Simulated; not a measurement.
# Monolayer GaN (honeycomb type, a generated structure): simulated STM

The task: relax monolayer GaN (honeycomb type, a generated structure) and compute the vacuum tail of its states by energy, as an STM tip samples it.

Program: an electronic-structure code. Level of theory: DFT PBE+D3(BJ), scalar-relativistic, plane waves, PAW. These are calculated values, not measurements.

## (1) The structure to begin with

The structure is trigonal, space group P3m1 (No. 156). Conventional cell: a = 3.275 Å, b = 3.275 Å, c = 20.386 Å, α = 90.00°, β = 90.00°, γ = 120.00°. Around Ga (site symmetry 3m) lie 3 N at 1.93 Å. N (site symmetry 3m) is surrounded by 3 Ga at 1.93 Å.

Structure file:

```
Ga N
1.0
     3.27532    0.00000    0.00000
    -1.63766    2.83651    0.00000
     0.00000    0.00000   20.38600
Ga N
1 1
Direct
  0.33333 0.66667 0.50947
  0.66667 0.33333 0.49053
```

Free-standing sheet.

## (2) Relaxing the sheet and its cell in the plane

Contents of input.yaml:

```yaml
crystal:
  lattice:
    - [3.27531861, 0.0, 0.0]
    - [-1.63765931, 2.83650912, 0.0]
    - [0.0, 0.0, 20.3860000966]
  atoms:
    - { symbol: Ga, position: [0.33333333, 0.66666667, 0.5094672838] }
    - { symbol: "N", position: [0.66666667, 0.33333333, 0.4905327162] }
basis:
  ecutwfc: 420.0
  fft_grid_basis: typed
kpoints:
  mp_grid: { grid: [12, 12, 1] }
hamiltonian:
  xc: pbe
  dispersion: d3bj
scf:
  occupations: { method: gaussian, width: 0.05 }
output:
  forces: true
  eigenvalues: true
  stress: true
efield:
  axis: 3
  dipole_correction: true
  ramp_width: 0.04
relax:
  adjacent_minimum: "off"
  f_tol: 0.02
  max_steps: 60
  cell: { fix: [c, alpha, beta], stress_tol: 0.05 }
```

Command:

```sh
> dft run input.yaml --threads 1 --pin off --max-ram 2211MiB --backend cpu --events-out ev --progress --plain --runs-dir out
```

The log of the run:

```text
Warning: RAYON_NUM_THREADS=1 ignored (pool sized by the plan → 1); use --threads N
Engine: dft, x86_64-unknown-linux-gnu
Pseudopotentials: kind: paw
Pseudopotential: Ga, paw, valence charge 13, recommended cutoff 420 eV (normal), Ga.paw
Pseudopotential: N, paw, valence charge 5, recommended cutoff 420 eV (normal), N.paw
Functional definition: PBE
  parameter kappa = 0.804
  parameter beta = 0.06672455060314922
  exchange = pbe_x(kappa = kappa, mu = beta*pi^2/3)
  correlation = pbe_c(beta = beta)
Crystal: 2 atoms, lattice volume = 189.396 Å³
Basis set: ecut = 420 eV, 3789 PW (Γ), exchange–correlation on 48×48×288 points (8 copies of the dense FFT grid, shifted against one another)
Bands: 13, of which v1, the nominal top of the filled ones, is band 9 counted from 1 (8 counted from 0)
Symmetry: 6 space group operations
Space group: P3m1 (ITA 156), of the structure as read, at distance tolerance 5.7e-5 Å
k-points: 19 of 144 (time reversal used)
Non-local potential: Ga, projectors of the file, l = 0: 2, l = 1: 2, l = 2: 3, l = 3: 1
Non-local potential: N, projectors of the file, l = 0: 2, l = 1: 2, l = 2: 1
PAW form: soft (Blöchl's): semilocal exchange-correlation on the pseudo side does not see the compensation charge
PAW one-centre angular grid: Ga, 590 points (default); XC on 64 Gauss nodes
PAW one-centre angular grid: N, 110 points (default); XC on 64 Gauss nodes
Initial density: superposition of atomic densities (neutral atoms: chi_scale 0, normalization atom), corrected by the library's trained network
Initial wavefunctions: pseudopotential atomic-orbital guess
Functional: x = pbe(κ = 0.804, μ = 0.2195149727645171), c = pbe(β = 0.06672455060314922)
SCF iter   1: F=—  HF=-4167.039774 eV  |F-HF|=—  |Δ(HF+E_count)|=         —  Δρ=1.36e-3  dr2=3.46e-3  ethr=1.77e-3  p=0.106 e·Å  D=1.01e-1 V/Å  ΔV_dip=-2.06 eV  dr2_dipole=1.82e-5  V_vac-E_F(+/−)=3.48/5.54 eV  ⟨swp⟩=6.2  Hψ=1477  notcnv=0
efield: sawtooth ramp at fractional position 0.9800 (placed from the atoms, in the widest stretch of the axis that holds none; the zero of the levels goes with the place), width 0.0400; the density the first Hamiltonian is built on has a dipole p = 0.106 e·Å; the dipole correction subtracts the counter field D = 1.01e-1 V/Å, which shifts the + side's vacuum level by -2.06 eV against the − side's; the planar-averaged density in the ramp window peaks in size at 7.9e-6 e/Å³
preconditioner: auto → none  [insulator: Δε(μ)=1.780 eV  Ē_g=15.423 eV  σ=0.050 eV  W_gap=1.00  n_scr=10 (ndim 8)  ℏωp=11.4 eV  f_vac=0.791  D(μ)=0.00/eV (n_scr^D=0)  ε∞_Penn≈1.6]
SCF iter   2: F=—  HF=-4167.044355 eV  |F-HF|=—  |Δ(HF+E_count)|=   4.58e-3  Δρ=4.98e-4  dr2=9.73e-4  ethr=1.92e-5  p=0.109 e·Å  D=1.04e-1 V/Å  ΔV_dip=-2.12 eV  dr2_dipole=1.35e-4  V_vac-E_F(+/−)=3.55/5.67 eV  ⟨swp⟩=2.9  Hψ=667  notcnv=0
SCF iter   3: F=—  HF=-4167.045605 eV  |F-HF|=—  |Δ(HF+E_count)|=   1.25e-3  Δρ=5.97e-4  dr2=1.42e-3  ethr=5.41e-6  p=0.100 e·Å  D=9.52e-2 V/Å  ΔV_dip=-1.94 eV  dr2_dipole=9.87e-5  V_vac-E_F(+/−)=3.70/5.64 eV  ⟨swp⟩=2.4  Hψ=401  notcnv=0
SCF iter   4: F=—  HF=-4167.045498 eV  |F-HF|=—  |Δ(HF+E_count)|=   1.07e-4  Δρ=1.38e-4  dr2=4.61e-5  ethr=5.41e-6  p=0.102 e·Å  D=9.75e-2 V/Å  ΔV_dip=-1.99 eV  dr2_dipole=1.72e-6  V_vac-E_F(+/−)=3.68/5.67 eV  ⟨swp⟩=2.0  Hψ=373  notcnv=0
SCF iter   5: F=—  HF=-4167.045516 eV  |F-HF|=—  |Δ(HF+E_count)|=   1.74e-5  Δρ=4.72e-5  dr2=3.62e-6  ethr=2.56e-7  p=0.101 e·Å  D=9.68e-2 V/Å  ΔV_dip=-1.97 eV  dr2_dipole=1.29e-9  V_vac-E_F(+/−)=3.70/5.67 eV  ⟨swp⟩=2.0  Hψ=308  notcnv=0
SCF iter   6: F=—  HF=-4167.045521 eV  |F-HF|=—  |Δ(HF+E_count)|=   5.28e-6  Δρ=1.17e-5  dr2=2.37e-7  ethr=2.01e-8  p=0.101 e·Å  D=9.68e-2 V/Å  ΔV_dip=-1.97 eV  dr2_dipole=8.17e-9  V_vac-E_F(+/−)=3.70/5.67 eV  ⟨swp⟩=2.6  Hψ=390  notcnv=0
iter 7 did not close the SCF: its close was put off until two iterations running show no level that it waits for move by more than its bar (scf_convergence_deferred on its scf_iter line)
SCF iter   7: F=-4167.045522 eV  HF=-4167.045522 eV  |F-HF|=4.62e-9  |Δ(HF+E_count)|=   1.07e-6  Δρ=2.14e-6  dr2=6.69e-9  ethr=5.56e-10  p=0.101 e·Å  D=9.68e-2 V/Å  ΔV_dip=-1.97 eV  dr2_dipole=1.97e-10  V_vac-E_F(+/−)=3.70/5.67 eV  ⟨swp⟩=10.9  Hψ=1443  notcnv=0
SCF iter   8: F=-4167.045522 eV  HF=-4167.045522 eV  |F-HF|=1.33e-8  |Δ(HF+E_count)|=   4.53e-9  Δρ=8.31e-7  dr2=6.43e-10  ethr=3.71e-11  p=0.101 e·Å  D=9.68e-2 V/Å  ΔV_dip=-1.97 eV  dr2_dipole=1.84e-12  V_vac-E_F(+/−)=3.70/5.67 eV  ⟨swp⟩=2.8  Hψ=959  notcnv=0
SCF 1 converged in 8 iterations: F = -4167.045522 eV  dr2 = 6.43e-10
relax step   1: F+E_penalty+E_count = -4167.04552188 eV  Δ(F+E_penalty+E_count) = +0.000e0 eV  max|allowed force component| = 1.580e0 eV/Å  Δτ_max = 0.0000 Å  P = -1.540 GPa  Ω = 189.396 Å³  fix = [c, alpha, beta]  reactions: c -0.519 GPa  (8 SCF iters, dr2 threshold 1.00e-7 eV, accepted)
Crystal: 2 atoms, lattice volume = 190.822 Å³
Basis set: ecut = 420 eV, 3813 PW (Γ), exchange–correlation on 48×48×288 points (8 copies of the dense FFT grid, shifted against one another)
Initial density: handed on by an earlier stage of this run
Initial wavefunctions: those handed on with the density
iter 1 solved again at ethr=7.83e-4 eV; its pass at ethr=3.10e-3 eV (dr2=1.41e-1 eV) is discarded
SCF iter   1: F=—  HF=-4167.312991 eV  |F-HF|=—  |Δ(HF+E_count)|=         —  Δρ=8.60e-3  dr2=1.44e-1  ethr=7.83e-4  p=0.102 e·Å  D=9.68e-2 V/Å  ΔV_dip=-1.97 eV  dr2_dipole=1.05e-2  V_vac-E_F(+/−)=3.74/5.71 eV  ⟨swp⟩=1.0  Hψ=1770  notcnv=0
efield: sawtooth ramp at fractional position 0.9800 (handed on by an earlier solve), width 0.0400; the density the first Hamiltonian is built on has a dipole p = 0.102 e·Å; the dipole correction subtracts the counter field D = 9.68e-2 V/Å, which shifts the + side's vacuum level by -1.97 eV against the − side's; the planar-averaged density in the ramp window peaks in size at 5.5e-6 e/Å³
preconditioner: auto → none  [insulator: Δε(μ)=1.754 eV  Ē_g=15.743 eV  σ=0.050 eV  W_gap=1.00  n_scr=10 (ndim 8)  ℏωp=11.4 eV  f_vac=0.791  D(μ)=0.00/eV (n_scr^D=0)  ε∞_Penn≈1.5]
SCF iter   2: F=—  HF=-4167.274464 eV  |F-HF|=—  |Δ(HF+E_count)|=   3.85e-2  Δρ=3.95e-3  dr2=3.23e-2  ethr=7.83e-4  p=0.028 e·Å  D=2.62e-2 V/Å  ΔV_dip=-0.53 eV  dr2_dipole=2.10e-3  V_vac-E_F(+/−)=4.14/4.67 eV  ⟨swp⟩=3.4  Hψ=684  notcnv=0
SCF iter   3: F=—  HF=-4167.265267 eV  |F-HF|=—  |Δ(HF+E_count)|=   9.20e-3  Δρ=1.76e-3  dr2=1.63e-3  ethr=1.79e-4  p=0.051 e·Å  D=4.88e-2 V/Å  ΔV_dip=-1.00 eV  dr2_dipole=4.52e-5  V_vac-E_F(+/−)=4.01/5.01 eV  ⟨swp⟩=3.0  Hψ=470  notcnv=0
SCF iter   4: F=—  HF=-4167.265250 eV  |F-HF|=—  |Δ(HF+E_count)|=   1.74e-5  Δρ=4.46e-4  dr2=2.30e-4  ethr=9.05e-6  p=0.046 e·Å  D=4.35e-2 V/Å  ΔV_dip=-0.89 eV  dr2_dipole=9.54e-6  V_vac-E_F(+/−)=4.08/4.97 eV  ⟨swp⟩=2.0  Hψ=489  notcnv=0
SCF iter   5: F=—  HF=-4167.265262 eV  |F-HF|=—  |Δ(HF+E_count)|=   1.18e-5  Δρ=2.01e-4  dr2=6.69e-5  ethr=1.28e-6  p=0.047 e·Å  D=4.50e-2 V/Å  ΔV_dip=-0.92 eV  dr2_dipole=3.39e-6  V_vac-E_F(+/−)=4.05/4.97 eV  ⟨swp⟩=2.8  Hψ=442  notcnv=0
SCF iter   6: F=—  HF=-4167.265250 eV  |F-HF|=—  |Δ(HF+E_count)|=   1.20e-5  Δρ=7.58e-5  dr2=4.09e-6  ethr=3.72e-7  p=0.047 e·Å  D=4.44e-2 V/Å  ΔV_dip=-0.91 eV  dr2_dipole=2.13e-10  V_vac-E_F(+/−)=4.06/4.97 eV  ⟨swp⟩=3.0  Hψ=414  notcnv=0
SCF iter   7: F=—  HF=-4167.265252 eV  |F-HF|=—  |Δ(HF+E_count)|=   2.22e-6  Δρ=1.85e-5  dr2=2.36e-7  ethr=2.27e-8  p=0.047 e·Å  D=4.45e-2 V/Å  ΔV_dip=-0.91 eV  dr2_dipole=2.03e-10  V_vac-E_F(+/−)=4.06/4.97 eV  ⟨swp⟩=2.0  Hψ=391  notcnv=0
SCF iter   8: F=-4167.265252 eV  HF=-4167.265252 eV  |F-HF|=2.20e-8  |Δ(HF+E_count)|=   4.04e-7  Δρ=4.47e-6  dr2=1.41e-8  ethr=1.11e-9  p=0.047 e·Å  D=4.45e-2 V/Å  ΔV_dip=-0.91 eV  dr2_dipole=2.47e-10  V_vac-E_F(+/−)=4.06/4.97 eV  ⟨swp⟩=7.2  Hψ=1236  notcnv=0
SCF 2 converged in 8 iterations: F = -4167.265252 eV  dr2 = 1.41e-8
relax step   2: F+E_penalty+E_count = -4167.26525246 eV  Δ(F+E_penalty+E_count) = -2.197e-1 eV  max|allowed force component| = 6.381e-1 eV/Å  Δτ_max = 0.1092 Å  P = -1.466 GPa  Ω = 190.822 Å³  energy of the carried Pulay correction = -5.063e-4 eV  fix = [c, alpha, beta]  reactions: c -0.097 GPa  (8 SCF iters, dr2 threshold 2.00e-7 eV, accepted)
Crystal: 2 atoms, lattice volume = 183.141 Å³
Basis set: ecut = 420 eV, 3669 PW (Γ), exchange–correlation on 48×48×288 points (8 copies of the dense FFT grid, shifted against one another)
iter 1 solved again at ethr=7.35e-4 eV; its pass at ethr=3.10e-3 eV (dr2=1.32e-1 eV) is discarded
SCF iter   1: F=—  HF=-4167.419843 eV  |F-HF|=—  |Δ(HF+E_count)|=         —  Δρ=7.73e-3  dr2=1.34e-1  ethr=7.35e-4  p=0.045 e·Å  D=4.45e-2 V/Å  ΔV_dip=-0.91 eV  dr2_dipole=4.82e-3  V_vac-E_F(+/−)=4.17/5.07 eV  ⟨swp⟩=1.0  Hψ=1701  notcnv=0
efield: sawtooth ramp at fractional position 0.9800 (handed on by an earlier solve), width 0.0400; the density the first Hamiltonian is built on has a dipole p = 0.045 e·Å; the dipole correction subtracts the counter field D = 4.45e-2 V/Å, which shifts the + side's vacuum level by -0.91 eV against the − side's; the planar-averaged density in the ramp window peaks in size at 5.9e-6 e/Å³
preconditioner: auto → none  [insulator: Δε(μ)=2.240 eV  Ē_g=16.139 eV  σ=0.050 eV  W_gap=1.00  n_scr=12 (ndim 8)  ℏωp=11.6 eV  f_vac=0.790  D(μ)=0.00/eV (n_scr^D=0)  ε∞_Penn≈1.5]
SCF iter   2: F=—  HF=-4167.394102 eV  |F-HF|=—  |Δ(HF+E_count)|=   2.57e-2  Δρ=5.04e-3  dr2=4.95e-2  ethr=7.35e-4  p=-0.004 e·Å  D=-4.32e-3 V/Å  ΔV_dip=0.09 eV  dr2_dipole=1.33e-3  V_vac-E_F(+/−)=4.17/4.08 eV  ⟨swp⟩=3.4  Hψ=765  notcnv=0
SCF iter   3: F=—  HF=-4167.381034 eV  |F-HF|=—  |Δ(HF+E_count)|=   1.31e-2  Δρ=1.37e-3  dr2=1.15e-3  ethr=2.75e-4  p=0.013 e·Å  D=1.24e-2 V/Å  ΔV_dip=-0.25 eV  dr2_dipole=7.46e-6  V_vac-E_F(+/−)=4.16/4.41 eV  ⟨swp⟩=2.7  Hψ=445  notcnv=0
SCF iter   4: F=—  HF=-4167.380966 eV  |F-HF|=—  |Δ(HF+E_count)|=   6.79e-5  Δρ=2.82e-4  dr2=6.13e-5  ethr=6.41e-6  p=0.011 e·Å  D=1.05e-2 V/Å  ΔV_dip=-0.21 eV  dr2_dipole=2.45e-6  V_vac-E_F(+/−)=4.15/4.36 eV  ⟨swp⟩=2.0  Hψ=467  notcnv=0
SCF iter   5: F=—  HF=-4167.380976 eV  |F-HF|=—  |Δ(HF+E_count)|=   1.03e-5  Δρ=1.07e-4  dr2=1.32e-5  ethr=3.40e-7  p=0.010 e·Å  D=9.43e-3 V/Å  ΔV_dip=-0.19 eV  dr2_dipole=7.89e-7  V_vac-E_F(+/−)=4.15/4.35 eV  ⟨swp⟩=2.0  Hψ=418  notcnv=0
SCF iter   6: F=—  HF=-4167.380985 eV  |F-HF|=—  |Δ(HF+E_count)|=   8.43e-6  Δρ=5.52e-5  dr2=6.95e-6  ethr=7.31e-8  p=0.010 e·Å  D=1.02e-2 V/Å  ΔV_dip=-0.21 eV  dr2_dipole=6.23e-7  V_vac-E_F(+/−)=4.14/4.35 eV  ⟨swp⟩=2.7  Hψ=416  notcnv=0
SCF iter   7: F=-4167.380984 eV  HF=-4167.380984 eV  |F-HF|=3.00e-8  |Δ(HF+E_count)|=   7.90e-7  Δρ=9.55e-6  dr2=7.88e-8  ethr=1.11e-9  p=0.010 e·Å  D=9.84e-3 V/Å  ΔV_dip=-0.20 eV  dr2_dipole=7.39e-10  V_vac-E_F(+/−)=4.15/4.35 eV  ⟨swp⟩=6.1  Hψ=1417  notcnv=0
SCF 3 converged in 7 iterations: F = -4167.380984 eV  dr2 = 7.88e-8
relax step   3: F+E_penalty+E_count = -4167.38098398 eV  Δ(F+E_penalty+E_count) = -1.157e-1 eV  max|allowed force component| = 1.207e-1 eV/Å  Δτ_max = 0.0666 Å  P = -0.268 GPa  Ω = 183.141 Å³  energy of the carried Pulay correction = +2.266e-3 eV  fix = [c, alpha, beta]  reactions: c -0.001 GPa  (7 SCF iters, dr2 threshold 2.00e-7 eV, accepted)
[... 12 lines left out ...]
relax step   4: F+E_penalty+E_count = -4167.38554217 eV  Δ(F+E_penalty+E_count) = -4.558e-3 eV  max|allowed force component| = 1.148e-2 eV/Å  Δτ_max = 0.0155 Å  P = +0.034 GPa  Ω = 181.443 Å³  energy of the carried Pulay correction = +2.894e-3 eV  fix = [c, alpha, beta]  reactions: c +0.005 GPa  (6 SCF iters, dr2 threshold 2.00e-7 eV, accepted)
Initial wavefunctions: pseudopotential atomic-orbital guess (no wavefunctions were taken with the density)
iter 1 solved again at ethr=4.30e-8 eV; its pass at ethr=3.10e-3 eV (dr2=7.74e-6 eV) is discarded
SCF iter   1: F=—  HF=-4167.383309 eV  |F-HF|=—  |Δ(HF+E_count)|=         —  Δρ=7.46e-5  dr2=1.79e-6  ethr=4.30e-8  p=0.001 e·Å  D=1.00e-3 V/Å  ΔV_dip=-0.02 eV  dr2_dipole=3.94e-9  V_vac-E_F(+/−)=4.19/4.21 eV  ⟨swp⟩=4.3  Hψ=2337  notcnv=0
efield: sawtooth ramp at fractional position 0.9800 (handed on by an earlier solve), width 0.0400; the density the first Hamiltonian is built on has a dipole p = 0.001 e·Å; the dipole correction subtracts the counter field D = 1.00e-3 V/Å, which shifts the + side's vacuum level by -0.02 eV against the − side's; the planar-averaged density in the ramp window peaks in size at 5.7e-6 e/Å³
preconditioner: auto → none  [insulator: Δε(μ)=2.189 eV  Ē_g=16.056 eV  σ=0.050 eV  W_gap=1.00  n_scr=12 (ndim 8)  ℏωp=11.7 eV  f_vac=0.793  D(μ)=0.00/eV (n_scr^D=0)  ε∞_Penn≈1.5]
SCF iter   2: F=—  HF=-4167.383317 eV  |F-HF|=—  |Δ(HF+E_count)|=   7.83e-6  Δρ=3.98e-5  dr2=9.81e-7  ethr=9.96e-9  p=0.001 e·Å  D=9.57e-4 V/Å  ΔV_dip=-0.02 eV  dr2_dipole=1.49e-9  V_vac-E_F(+/−)=4.19/4.21 eV  ⟨swp⟩=2.0  Hψ=418  notcnv=0
SCF iter   3: F=—  HF=-4167.383318 eV  |F-HF|=—  |Δ(HF+E_count)|=   9.35e-7  Δρ=2.02e-5  dr2=3.23e-7  ethr=5.45e-9  p=0.001 e·Å  D=9.86e-4 V/Å  ΔV_dip=-0.02 eV  dr2_dipole=1.43e-9  V_vac-E_F(+/−)=4.19/4.21 eV  ⟨swp⟩=2.9  Hψ=418  notcnv=0
SCF iter   4: F=—  HF=-4167.383318 eV  |F-HF|=—  |Δ(HF+E_count)|=   1.86e-7  Δρ=2.53e-6  dr2=5.33e-9  ethr=1.80e-9  p=0.001 e·Å  D=9.68e-4 V/Å  ΔV_dip=-0.02 eV  dr2_dipole=2.25e-11  V_vac-E_F(+/−)=4.19/4.21 eV  ⟨swp⟩=2.0  Hψ=381  notcnv=0
SCF iter   5: F=—  HF=-4167.383318 eV  |F-HF|=—  |Δ(HF+E_count)|=   1.60e-9  Δρ=9.72e-7  dr2=4.63e-10  ethr=2.96e-11  p=0.001 e·Å  D=9.70e-4 V/Å  ΔV_dip=-0.02 eV  dr2_dipole=7.12e-13  V_vac-E_F(+/−)=4.19/4.21 eV  ⟨swp⟩=2.0  Hψ=418  notcnv=0
SCF iter   6: F=—  HF=-4167.383318 eV  |F-HF|=—  |Δ(HF+E_count)|=  7.15e-10  Δρ=9.96e-8  dr2=2.77e-11  ethr=2.57e-12  p=0.001 e·Å  D=9.69e-4 V/Å  ΔV_dip=-0.02 eV  dr2_dipole=3.18e-12  V_vac-E_F(+/−)=4.19/4.21 eV  ⟨swp⟩=2.8  Hψ=418  notcnv=0
SCF iter   7: F=-4167.383318 eV  HF=-4167.383318 eV  |F-HF|=1.82e-12  |Δ(HF+E_count)|=  9.09e-13  Δρ=3.72e-8  dr2=2.37e-12  ethr=1.00e-12  p=0.001 e·Å  D=9.70e-4 V/Å  ΔV_dip=-0.02 eV  dr2_dipole=2.94e-13  V_vac-E_F(+/−)=4.19/4.21 eV  ⟨swp⟩=7.1  Hψ=1249  notcnv=0
SCF 5 converged in 7 iterations: F = -4167.383318 eV  dr2 = 2.37e-12
relax step   5: F+E_penalty+E_count = -4167.38331773 eV  Δ(F+E_penalty+E_count) = +2.224e-3 eV  max|allowed force component| = 1.146e-2 eV/Å  Δτ_max = 0.0000 Å  P = +0.017 GPa  Ω = 181.443 Å³  fix = [c, alpha, beta]  reactions: c -0.001 GPa  stress off target by 2.60e-2 GPa on what of the cell is left free  SCF on the basis re-selected at this cell (its energy is not comparable with the rows above)  (7 SCF iters)
basis re-selected at this cell: Δ(F+E_penalty+E_count) = +2.224e-3 eV, ΔP = -0.017 GPa vs the last step (what re-selecting the basis moved, of the pressure what is left beyond the Pulay correction that the steps carried, after the strain that the cell walked since its last selection, with what the two solves' SCF thresholds leave and, on support functions, any second-order correction that the steps lacked; it is no measure of the basis error at this ecutwfc). This SCF's stress stands 2.60e-2 GPa from its target on what of the cell is left free (relax.cell.stress_tol is 5.00e-2 GPa) and its largest allowed force component is 1.15e-2 eV/Å (relax.f_tol is 2.00e-2 eV/Å): within both
SCF converged after 7 iterations
Free energy (F): -4167.383318 eV
Harris-Foulkes:  -4167.383318 eV  (|F-HF|=1.82e-12)
Internal energy: -4167.383318 eV  (E = F + TS)
E sigma→0 (E₀):  -4167.383318 eV
Fermi energy:    -2.357335 eV
Dipole field:    D = 0.000969 V/Å  (p = 0.000972 e·Å, saw-weighted, corrected)
Work function:   Φ+ = 4.1884 eV   Φ− = 4.2082 eV
Levels:          The Fermi level and band energies are counted from a zero that moves with the ramp; work functions are not
--- Per-component energies (eV) ---
  E_band       = -236.132705
  E_kinetic    = 244.710887
  E_local      = -11508.473567  (includes V_loc(G=0)·N_el)
  E_nonlocal   = 472.864121
  E_hartree    = 5560.605424
  E_xc         = -127.774857
  E_vxc        = -132.529638  (∫ρ·V_xc dr)
  E_paw        = -2118.341302  (= ΣΔE_a)
  E_vpaw       = -433.915309  (= ΣTr[D̂ρ^β])
  E_aug_tail   = -0.000039  (compensation charges beyond the density's cutoff)
  E_efield     = 0.000000  (sawtooth field / dipole correction)
  E_vefield    = -0.000012  (∫n·V_field dr)
  E_ewald      = 3309.203296
  E_disp       = -0.177280  (pairwise vdW)
  E_smearing   = -0.000000  (= −TS)
  E_closure    = 0.000000  (closes the sum)
  Σ components = -4167.383318   (vs F -4167.383318, Δ=0.00e0)
--- Forces (eV/Å), atoms counted from 1 ---
  atom   1  Ga     0.00000000    -0.00000000    -0.01146010
  atom   2  N      0.00000000     0.00000000     0.01146175
  max |Σ_I F_I| component: 1.65e-6 eV/Å
--- Stress (GPa, compression-positive) ---
        0.025960      -0.000000      -0.000000
       -0.000000       0.025960       0.000000
       -0.000000       0.000000      -0.000862
  P = ⅓ Tr σ = 0.0170 GPa (0.170 kbar)
--- Band table (eV; the first three rows and the last of 19) ---
  k-point 0: bands = ["-18.7411", "-16.8452", "-16.8452", "-16.5911", "-16.5911", "-15.9059", "-6.0383", "-3.7375", "-3.7375", "-1.2633", "1.3192", "1.6453", "2.2235"]
  k-point 1: bands = ["-18.6887", "-16.8481", "-16.8255", "-16.5997", "-16.5923", "-15.8687", "-5.9282", "-4.3621", "-3.8801", "-0.8076", "1.4146", "1.8108", "2.3826"]
  k-point 2: bands = ["-18.5498", "-16.8496", "-16.7709", "-16.6228", "-16.5957", "-15.7516", "-5.6105", "-5.6011", "-4.2481", "-0.0222", "1.6636", "2.2675", "2.8366"]
  k-point 18: bands = ["-18.0246", "-16.8086", "-16.6954", "-16.6435", "-16.5400", "-14.3684", "-9.0065", "-7.7136", "-3.4521", "1.6348", "3.9730", "5.4354", "5.9163"]
--- Relaxed structure (4 steps of the walk, 4 accepted, 1 SCFs on fresh bases) ---
  F+E_penalty+E_count = -4167.38331773 eV   max|allowed force component| = 1.146e-2 eV/Å   (the final SCF, on the basis selected at the relaxed cell)
  cell:  # Å, volume = 181.4428 Å³
    - [3.2058153733012644, 2.8254936870544214e-9, -6.147513945920888e-81]
    - [-1.6029076890975817, 2.776317551708842, 7.365788632270884e-81]
    - [-3.826290964195819e-80, 3.084684518789647e-80, 20.3860000966]
  atoms:
    - { symbol: Ga, position: [0.3333333333333333, 0.6666666666666665, 0.5000819205228642] }
    - { symbol: N, position: [0.6666666666666665, 0.3333333333333333, 0.4999180794771357] }
```

Wall time 14 s (1 thread of Intel Xeon 6975P-C (Granite Rapids), shared host); peak memory 0.46 GiB.

Step by step:

```
step  E - E(step 1) (eV/cell)  largest force component (eV/Å)
   1                   0.0000                          1.5801
   2                  -0.2197                          0.6381
   3                  -0.3355                          0.1207
   4                  -0.3400                          0.0115
   5                  -0.3378                          0.0115
```

Step 1 is the start. Step 5 repeats the geometry before it on a plane-wave basis chosen anew for that cell, so its energy need not be comparable with the rows above.

|  | before | after | change |
| --- | --- | --- | --- |
| a (Å) | 3.275 | 3.206 | -2.1 % |
| b (Å) | 3.275 | 3.206 | -2.1 % |
| γ (°) | 120.00 | 120.00 | -0.0 % |
| thickness between outer atoms (Å) | 0.386 | 0.003 | -99.1 % |

The cell repeats along c, and a dipole correction in the vacuum removes the field between the copies.

This gives gap on the mesh 2.19 eV.

## (3) The cell for the images

Clean surface before relaxation. Layers, bottom to top:

```
plane  atoms per cell  height over the lowest (Å)
    1             GaN                        0.00
```

(Part 1 of 3 ends here.)
